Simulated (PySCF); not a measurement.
# C4H10Te2: NMR shieldings, spin-spin couplings

What do calculations give for the NMR shieldings, spin-spin couplings of C4H10Te2 (`CC[Te][Te]CC`)?

Programs: PySCF 2.14.0, with routines of our own; each step states its level. All values are computed. Atoms count from 0.

## 1. The system as given

16 atoms, charge 0, multiplicity 1; geometry from: GFN2-xTB.

## 2. Relaxing the molecule at PBE0-D3(BJ)/def2-SVP

The job: settings as JSON, then the geometry in Å.

```
{"job": {"xc": "PBE0", "basis": "def2-SVP", "d3": "d3bj", "grid": 1, "maxiter": 30, "shake": 0.01, "kind": "geom"}, "charge": 0, "multiplicity": 1}
C      2.264780    -0.590490     0.018550
C      2.407600     0.926560     0.135930
Te     0.518560     2.029630    -0.052910
Te    -0.708490     0.796760     1.975120
C     -1.796690    -0.667530     0.730800
C     -2.775590    -0.020460    -0.221350
H      3.219050    -1.066380     0.096410
H      1.617360    -0.936730     0.806700
H      1.799710    -0.825230    -0.924620
H      3.044010     1.313600    -0.645490
H      2.858630     1.182310     1.101030
H     -2.302890    -1.311060     1.448060
H     -1.088660    -1.243330     0.191590
H     -3.547650     0.542670     0.324610
H     -2.259150     0.642630    -0.898140
H     -3.269620    -0.775340    -0.808060
```

Started as:

```
> OMP_NUM_THREADS=1 python heavy_run.py task.json out
```

The driver reads the jobs from task.json and runs them one after another.

Log:

```text
step   0  E = -694.22237548  max force = 0.032376
step   1  E = -694.22826224  max force = 0.004820
step   2  E = -694.22846389  max force = 0.000790
step   3  E = -694.22847947  max force = 0.000306
step   4  E = -694.22848110  max force = 0.000258
optimisation converged
```

Wall time 79 s (1 thread of Arm Neoverse V2, shared host); peak memory 0.65 GiB.

Step by step:

| step | energy from step 0 (eV) | largest force component (eV/Å) |
| --- | --- | --- |
| 0 | 0.0000 | 1.6648 |
| 1 | -0.1602 | 0.2479 |
| 2 | -0.1657 | 0.0406 |
| 3 | -0.1661 | 0.0157 |
| 4 | -0.1661 | 0.0133 |

Distances of close pairs at the start and the end, largest changes first:

| bond | before (Å) | after (Å) | change (Å) |
| --- | --- | --- | --- |
| C4–H12 | 1.060 | 1.098 | +0.038 |
| C0–H6 | 1.069 | 1.103 | +0.034 |
| Te2–Te3 | 2.672 | 2.700 | +0.028 |
| C5–H15 | 1.076 | 1.103 | +0.027 |
| Te3–C4 | 2.208 | 2.183 | -0.026 |
| C0–H7 | 1.077 | 1.102 | +0.024 |
| C0–H8 | 1.077 | 1.101 | +0.023 |
| C1–H9 | 1.080 | 1.102 | +0.022 |

The final coordinates are the input of the step that follows.

| at the end point | value |
| --- | --- |
| point group (found at 0.08 Å tolerance) | C1 |
| rotational constants (GHz, main isotopes) | 1.411, 0.619, 0.611 |
| dipole moment (D) | 1.78 |

## 3. NMR shieldings: PBE/pcJ-1 Te:dyall-v2z, non-relativistic

The job: settings as JSON, then the geometry in Å.

```
{"job": {"kind": "hnmr", "xc": "PBE", "basis": {"default": "pcJ-1", "Te": "dyall-v2z"}, "rel": "nr"}, "charge": 0, "multiplicity": 1}
C      2.152403    -0.626631    -0.134959
C      2.427062     0.840929     0.098685
Te     0.647185     2.102963     0.115086
Te    -0.715394     0.849823     2.080466
C     -1.786444    -0.594449     0.843386
C     -2.730246     0.027477    -0.159929
H      3.092995    -1.202077    -0.123479
H      1.506764    -1.036758     0.657793
H      1.658493    -0.799323    -1.103125
H      3.035878     1.283421    -0.706245
H      2.944282     1.021396     1.051112
H     -2.313250    -1.219093     1.582918
H     -1.018433    -1.216505     0.364449
H     -3.505808     0.632951     0.332488
H     -2.185945     0.679080    -0.861335
H     -3.231936    -0.755709    -0.752774
```

Level: PBE/pcJ-1 Te:dyall-v2z GIAO NMR shielding, non-relativistic, Gaussian nuclei, gas phase.

Log:

```text
non-relativistic SCF
coarse grid: 61496 points
cycle   1  E = -13385.1324405413  dE = -4.361e+02  |g| = 1.294e+01  |ddm| = 4.672e+00
cycle   2  E = -13384.8760193899  dE =  2.564e-01  |g| = 4.112e+00  |ddm| = 2.605e+00
cycle   3  E = -13384.3146200430  dE =  5.614e-01  |g| = 2.886e+00  |ddm| = 4.463e+00
cycle   4  E = -13385.3755995266  dE = -1.061e+00  |g| = 1.071e+00  |ddm| = 4.033e+00
cycle   5  E = -13385.7168404611  dE = -3.412e-01  |g| = 2.579e-01  |ddm| = 1.551e+00
cycle   6  E = -13385.7333315031  dE = -1.649e-02  |g| = 9.615e-02  |ddm| = 3.373e-01
cycle   7  E = -13385.7352260786  dE = -1.895e-03  |g| = 2.545e-02  |ddm| = 9.372e-02
cycle   8  E = -13385.7353503123  dE = -1.242e-04  |g| = 3.663e-03  |ddm| = 2.245e-02
cycle   9  E = -13385.7353512990  dE = -9.867e-07  |g| = 2.806e-03  |ddm| = 9.560e-03
final grid: 126640 points
cycle  10  E = -13385.7358265072  dE =  1.166e-05  |g| = 6.701e-03  |ddm| = 1.548e-02
cycle  11  E = -13385.7357556845  dE =  7.082e-05  |g| = 1.609e-02  |ddm| = 3.630e-02
cycle  12  E = -13385.7358411665  dE = -8.548e-05  |g| = 4.370e-04  |ddm| = 2.576e-02
cycle  13  E = -13385.7358412110  dE = -4.449e-08  |g| = 2.328e-04  |ddm| = 1.024e-03
cycle  14  E = -13385.7358412260  dE = -1.503e-08  |g| = 9.391e-05  |ddm| = 3.968e-04
cycle  15  E = -13385.7358412274  dE = -1.346e-09  |g| = 3.096e-05  |ddm| = 1.220e-04
converged SCF energy = -13385.7358412274
check of the scalar solution
cycle   1  E = -13385.7358412273  dE = -1.339e+04  |FDS-SDF| = 3.096e-05
cycle   2  E = -13385.7358412262  dE =  1.084e-09  |FDS-SDF| = 6.935e-05
converged, E = -13385.7358412262

Field gradients (au) and densities at the nuclei (bohr^-3)
atom        Vxx        Vyy        Vzz        centre      nuclear mean
  0 C     -0.0308    -0.0509     0.0817        125.446        125.444
  1 C     -0.0723    -0.1241     0.1963        125.513        125.510
  2 Te     1.9341     6.0689    -8.0029      98286.021      97935.807
  3 Te     1.9383     6.0462    -7.9845      98286.016      97935.801
  4 C     -0.0772    -0.1225     0.1997        125.514        125.512
  5 C     -0.0300    -0.0576     0.0876        125.446        125.443
  6 H     -0.1363    -0.1452     0.2815          0.478          0.478
  7 H     -0.1352    -0.1426     0.2778          0.478          0.478
  8 H     -0.1367    -0.1460     0.2827          0.480          0.480
  9 H     -0.1355    -0.1449     0.2804          0.477          0.477
 10 H     -0.1384    -0.1454     0.2839          0.479          0.479
 11 H     -0.1359    -0.1445     0.2804          0.478          0.478
 12 H     -0.1392    -0.1460     0.2852          0.480          0.480
 13 H     -0.1362    -0.1467     0.2829          0.480          0.480
 14 H     -0.1341    -0.1432     0.2773          0.478          0.478
 15 H     -0.1361    -0.1452     0.2814          0.478          0.478

Core orbital energies (eV)
atom   shell        mean    spread
  2 Te 1s       -30394.262   0.000
  2 Te 2s        -4547.779   0.000
  2 Te 3s         -902.011   0.000
  2 Te 4s         -151.318   0.000
  2 Te 5s          -15.209   0.000
  2 Te 2p        -4267.514   0.060
  2 Te 3p         -784.889   0.163
  2 Te 4p         -111.012   0.420
  2 Te 3d         -567.350   0.125
  2 Te 4d          -42.968   0.423
  3 Te 1s       -30394.262   0.000
  3 Te 2s        -4547.778   0.000
  3 Te 3s         -902.010   0.000
  3 Te 4s         -151.317   0.000
  3 Te 5s          -15.185   0.000
  3 Te 2p        -4267.513   0.060
  3 Te 3p         -784.888   0.162
  3 Te 4p         -111.011   0.419
  3 Te 3d         -567.349   0.125
  3 Te 4d          -42.967   0.421

Shielding tensors (ppm)
atom      isotropic    diamagn.    paramagn.     s11        s22        s33       span
  0 C       161.91      248.17      -86.26     140.86     161.48     183.38      42.52
  1 C       155.71      247.90      -92.19     139.56     154.66     172.91      33.35
  2 Te     2598.56     5366.05    -2767.49    2024.19    2266.95    3504.55    1480.36
  3 Te     2573.03     5366.14    -2793.11    1946.52    2399.73    3372.83    1426.32
  4 C       154.95      249.52      -94.57     143.17     150.34     171.34      28.17
  5 C       162.43      246.11      -83.67     140.40     162.92     183.98      43.58
  6 H        29.77       28.68        1.08      23.84      26.28      39.18      15.34
  7 H        29.53       29.82       -0.29      23.00      32.06      33.54      10.54
  8 H        30.41       29.84        0.57      25.96      28.55      36.73      10.77
  9 H        29.50       29.41        0.10      22.03      26.75      39.73      17.70
 10 H        29.13       29.21       -0.08      21.55      27.80      38.06      16.52
 11 H        29.46       30.72       -1.26      22.19      26.82      39.36      17.18
 12 H        29.35       30.80       -1.46      21.48      29.68      36.87      15.39
 13 H        30.36       28.88        1.47      25.43      28.09      37.54      12.11
 14 H        29.53       28.56        0.96      22.82      31.96      33.79      10.97
 15 H        29.85       28.12        1.73      24.12      26.28      39.16      15.04
```

Run time: 60 s. Hardware: 1 thread of Arm Neoverse V2, shared host; peak memory 1.9 GiB.

## 4. Spin-spin couplings: PBE/pcJ-1 Te:dyall-v2z, non-relativistic

Settings changed since step 3:

```diff
@@ -1,2 +1,2 @@
-{"job": {"kind": "hnmr", "xc": "PBE", "basis": {"default": "pcJ-1", "Te": "dyall-v2z"}, "rel": "nr"}, "charge": 0, "multiplicity": 1}
+{"job": {"kind": "hj", "xc": "PBE", "basis": {"default": "pcJ-1", "Te": "dyall-v2z"}, "rel": "nr", "atoms": [2]}, "charge": 0, "multiplicity": 1}
 C      2.152403    -0.626631    -0.134959
```

Method: PBE/pcJ-1 Te:dyall-v2z indirect spin-spin coupling, non-relativistic, Gaussian nuclei, gas phase.

Log:

```text
non-relativistic SCF
coarse grid: 61496 points
cycle   1  E = -13385.1324405413  dE = -4.361e+02  |g| = 1.294e+01  |ddm| = 4.672e+00
cycle   2  E = -13384.8760193899  dE =  2.564e-01  |g| = 4.112e+00  |ddm| = 2.605e+00
cycle   3  E = -13384.3146200430  dE =  5.614e-01  |g| = 2.886e+00  |ddm| = 4.463e+00
cycle   4  E = -13385.3755995266  dE = -1.061e+00  |g| = 1.071e+00  |ddm| = 4.033e+00
cycle   5  E = -13385.7168404611  dE = -3.412e-01  |g| = 2.579e-01  |ddm| = 1.551e+00
cycle   6  E = -13385.7333315031  dE = -1.649e-02  |g| = 9.615e-02  |ddm| = 3.373e-01
cycle   7  E = -13385.7352260786  dE = -1.895e-03  |g| = 2.545e-02  |ddm| = 9.372e-02
cycle   8  E = -13385.7353503123  dE = -1.242e-04  |g| = 3.663e-03  |ddm| = 2.245e-02
cycle   9  E = -13385.7353512990  dE = -9.867e-07  |g| = 2.806e-03  |ddm| = 9.560e-03
final grid: 126640 points
cycle  10  E = -13385.7358265072  dE =  1.166e-05  |g| = 6.701e-03  |ddm| = 1.548e-02
cycle  11  E = -13385.7357556845  dE =  7.082e-05  |g| = 1.609e-02  |ddm| = 3.630e-02
cycle  12  E = -13385.7358411665  dE = -8.548e-05  |g| = 4.370e-04  |ddm| = 2.576e-02
cycle  13  E = -13385.7358412110  dE = -4.449e-08  |g| = 2.328e-04  |ddm| = 1.024e-03
cycle  14  E = -13385.7358412260  dE = -1.503e-08  |g| = 9.391e-05  |ddm| = 3.968e-04
cycle  15  E = -13385.7358412274  dE = -1.346e-09  |g| = 3.096e-05  |ddm| = 1.220e-04
converged SCF energy = -13385.7358412274
two-component SCF
cycle   1  E = -13385.7358412274  dE = -1.339e+04  |FDS-SDF| = 3.096e-05
cycle   2  E = -13385.7358412263  dE =  1.111e-09  |FDS-SDF| = 6.935e-05
converged, E = -13385.7358412263

Indirect spin-spin couplings
  i        j     bonds      J/Hz   K/1e19 T2/J   anisotropy/Hz
  2 125Te   0  13C    2        5.42       -5.64       -35.6
  2 125Te   1  13C    1      184.09     -191.54      -197.4
  2 125Te   3 125Te   1     -623.55     -512.90     -1574.3
  2 125Te   4  13C    2      -11.07       11.52       -53.6
  2 125Te   5  13C    3        3.06       -3.18       -13.2
  2 125Te   6   1H    3      -21.80        5.70       -80.0
  2 125Te   7   1H    3      -12.71        3.33       -12.7
  2 125Te   8   1H    3       -2.04        0.53        -9.4
  2 125Te   9   1H    2      -87.91       23.00        51.3
  2 125Te  10   1H    2       -8.05        2.11       -41.9
  2 125Te  11   1H    3       11.78       -3.08       -48.2
  2 125Te  12   1H    3      -12.18        3.19        12.0
  2 125Te  13   1H    4       -0.22        0.06        -2.1
  2 125Te  14   1H    4        0.33       -0.09       -10.9
  2 125Te  15   1H    4        0.16       -0.04        -3.2
```

It took 53 s on 1 thread of Arm Neoverse V2, shared host; peak memory 1.8 GiB.

## 5. NMR shieldings: PBE/pcJ-1 Te:dyall-v2z, spin-free

Settings changed since step 4:

```diff
@@ -1,2 +1,2 @@
-{"job": {"kind": "hj", "xc": "PBE", "basis": {"default": "pcJ-1", "Te": "dyall-v2z"}, "rel": "nr", "atoms": [2]}, "charge": 0, "multiplicity": 1}
+{"job": {"kind": "hnmr", "xc": "PBE", "basis": {"default": "pcJ-1", "Te": "dyall-v2z"}, "rel": "sf"}, "charge": 0, "multiplicity": 1}
 C      2.152403    -0.626631    -0.134959
```

Level: PBE/pcJ-1 Te:dyall-v2z GIAO NMR shielding, spin-free X2C, Gaussian nuclei, gas phase.

Log:

```text
spin-free SCF
coarse grid: 61496 points
cycle   1  E = -13745.0093871234  dE = -4.208e-01  |g| = 6.489e-01  |ddm| = 3.464e+00
cycle   2  E = -13744.7928725038  dE =  2.165e-01  |g| = 1.035e+00  |ddm| = 1.434e+00
cycle   3  E = -13745.0866725549  dE = -2.938e-01  |g| = 2.195e-01  |ddm| = 1.215e+00
cycle   4  E = -13745.0972764647  dE = -1.060e-02  |g| = 1.267e-01  |ddm| = 4.446e-01
cycle   5  E = -13745.1010633047  dE = -3.787e-03  |g| = 1.583e-02  |ddm| = 1.263e-01
cycle   6  E = -13745.1011284488  dE = -6.514e-05  |g| = 5.544e-03  |ddm| = 3.017e-02
cycle   7  E = -13745.1011337129  dE = -5.264e-06  |g| = 9.021e-04  |ddm| = 5.994e-03
final grid: 126640 points
cycle   8  E = -13745.1029778859  dE = -1.138e-05  |g| = 6.987e-03  |ddm| = 4.422e-03
cycle   9  E = -13745.1029746075  dE =  3.278e-06  |g| = 3.799e-03  |ddm| = 6.125e-03
cycle  10  E = -13745.1029705242  dE =  4.083e-06  |g| = 5.364e-03  |ddm| = 1.012e-02
cycle  11  E = -13745.1029786801  dE = -8.156e-06  |g| = 4.746e-04  |ddm| = 6.169e-03
cycle  12  E = -13745.1029787260  dE = -4.596e-08  |g| = 4.620e-05  |ddm| = 6.004e-04
cycle  13  E = -13745.1029787266  dE = -5.894e-10  |g| = 1.322e-05  |ddm| = 7.467e-05
converged SCF energy = -13745.1029787266
check of the scalar solution
cycle   1  E = -13745.1029787266  dE = -1.375e+04  |FDS-SDF| = 1.322e-05
cycle   2  E = -13745.1029787260  dE =  5.930e-10  |FDS-SDF| = 3.190e-05
converged, E = -13745.1029787260

Field gradients (au) and densities at the nuclei (bohr^-3)
atom        Vxx        Vyy        Vzz        centre      nuclear mean
  0 C     -0.0287    -0.0511     0.0798        126.026        126.024
  1 C     -0.0724    -0.1260     0.1984        126.097        126.094
  2 Te     2.5799     6.8575    -9.4375     224974.463     218150.980
  3 Te     2.5856     6.8322    -9.4177     224974.446     218150.963
  4 C     -0.0772    -0.1247     0.2020        126.098        126.096
  5 C     -0.0279    -0.0568     0.0846        126.026        126.024
  6 H     -0.1364    -0.1451     0.2815          0.478          0.478
  7 H     -0.1353    -0.1424     0.2778          0.478          0.478
  8 H     -0.1368    -0.1460     0.2827          0.480          0.480
  9 H     -0.1358    -0.1448     0.2806          0.478          0.478
 10 H     -0.1386    -0.1454     0.2840          0.480          0.480
 11 H     -0.1362    -0.1444     0.2807          0.478          0.478
 12 H     -0.1393    -0.1459     0.2852          0.480          0.480
 13 H     -0.1363    -0.1466     0.2830          0.480          0.480
 14 H     -0.1344    -0.1431     0.2775          0.478          0.478
 15 H     -0.1362    -0.1452     0.2814          0.478          0.478
without picture change
  2 Te                         -10.2463                    486169.159
  3 Te                         -10.2248                    486169.121

Core orbital energies (eV)
atom   shell        mean    spread
  2 Te 1s       -31565.440   0.000
  2 Te 2s        -4840.243   0.000
  2 Te 3s         -962.786   0.000
  2 Te 4s         -163.336   0.000
  2 Te 5s          -15.834   0.000
  2 Te 2p        -4348.221   0.061
  2 Te 3p         -802.450   0.165
  2 Te 4p         -113.577   0.424
  2 Te 3d         -558.470   0.130
  2 Te 4d          -40.857   0.442
  3 Te 1s       -31565.440   0.000
  3 Te 2s        -4840.244   0.000
  3 Te 3s         -962.787   0.000
  3 Te 4s         -163.337   0.000
  3 Te 5s          -15.823   0.000
  3 Te 2p        -4348.221   0.061
  3 Te 3p         -802.450   0.164
  3 Te 4p         -113.577   0.423
  3 Te 3d         -558.470   0.130
  3 Te 4d          -40.856   0.441

vertical triplet (scalar unrestricted SCF): 2.634 eV

Shielding tensors (ppm)
atom      isotropic    diamagn.    paramagn.     s11        s22        s33       span
  0 C       161.60      248.20      -86.60     140.27     161.34     183.18      42.91
  1 C       151.61      247.60      -95.99     133.74     149.43     171.66      37.91
  2 Te     2280.79     5417.82    -3137.03    1743.19    2023.98    3075.19    1332.00
  3 Te     2254.51     5417.89    -3163.39    1681.60    2160.68    2921.24    1239.64
  4 C       150.96      249.50      -98.54     138.04     144.85     169.99      31.95
  5 C       161.95      246.18      -84.23     139.68     162.40     183.78      44.10
  6 H        29.74       28.69        1.05      23.87      26.33      39.02      15.15
  7 H        29.53       29.89       -0.36      23.13      32.06      33.39      10.27
  8 H        30.38       29.90        0.47      26.01      28.56      36.56      10.56
  9 H        29.36       29.33        0.04      22.10      26.66      39.33      17.22
 10 H        28.99       29.15       -0.15      21.55      27.77      37.66      16.11
 11 H        29.32       30.66       -1.34      22.24      26.75      38.96      16.72
 12 H        29.22       30.91       -1.69      21.55      29.62      36.50      14.95
 13 H        30.32       28.87        1.45      25.49      28.08      37.38      11.89
 14 H        29.53       28.66        0.86      23.01      31.96      33.62      10.60
 15 H        29.81       28.14        1.67      24.12      26.30      39.01      14.89
```

Run time: 2.2 min. Hardware: 1 thread of Arm Neoverse V2, shared host; peak memory 2 GiB.

## 6. Shieldings side by side

| run | Te3 | Te2 | C1 | C4 | C5 | C0 | H10 | time |
| --- | --- | --- | --- | --- | --- | --- | --- | --- |
| step 3, PBE/pcJ-1 Te:dyall-v2z, non-relativistic | 2573.0 | 2598.6 | 155.7 | 155.0 | 162.4 | 161.9 | 29.1 | 60 s |
| step 5, PBE/pcJ-1 Te:dyall-v2z, spin-free | 2254.5 | 2280.8 | 151.6 | 151.0 | 162.0 | 161.6 | 29.0 | 2.2 min |

## 7. Summary of results

| quantity | value |
| --- | --- |
| point group | C1 |
| rotational constants (main isotopes) | 1.41, 0.62, 0.61 GHz |
| shieldings (step 3, PBE/pcJ-1 Te:dyall-v2z, non-relativistic) | C0 161.9, C1 155.7, Te2 2598.6, Te3 2573.0, C4 155.0, C5 162.4 ppm |
| largest reduced coupling (step 4, PBE/pcJ-1 Te:dyall-v2z, non-relativistic) | Te2–Te3: J = -623.6 Hz, K = -513·10¹⁹ T²/J |
| shieldings (step 5, PBE/pcJ-1 Te:dyall-v2z, spin-free) | C0 161.6, C1 151.6, Te2 2280.8, Te3 2254.5, C4 151.0, C5 162.0 ppm |

Relaxing lowered the energy by 0.166 eV in 4 steps; the close pair that moved most is C4–H12, from 1.060 to 1.098 Å. No frequency check was run at this level, so the end point may be a saddle. Couplings to heavy atoms from non-relativistic runs lack large relativistic terms. Te3 (with its equivalent atoms) moves most between the runs, by 319 ppm; the labels say what changes from run to run. No run holds spin-orbit coupling, which is large for shieldings at and beside heavy atoms.
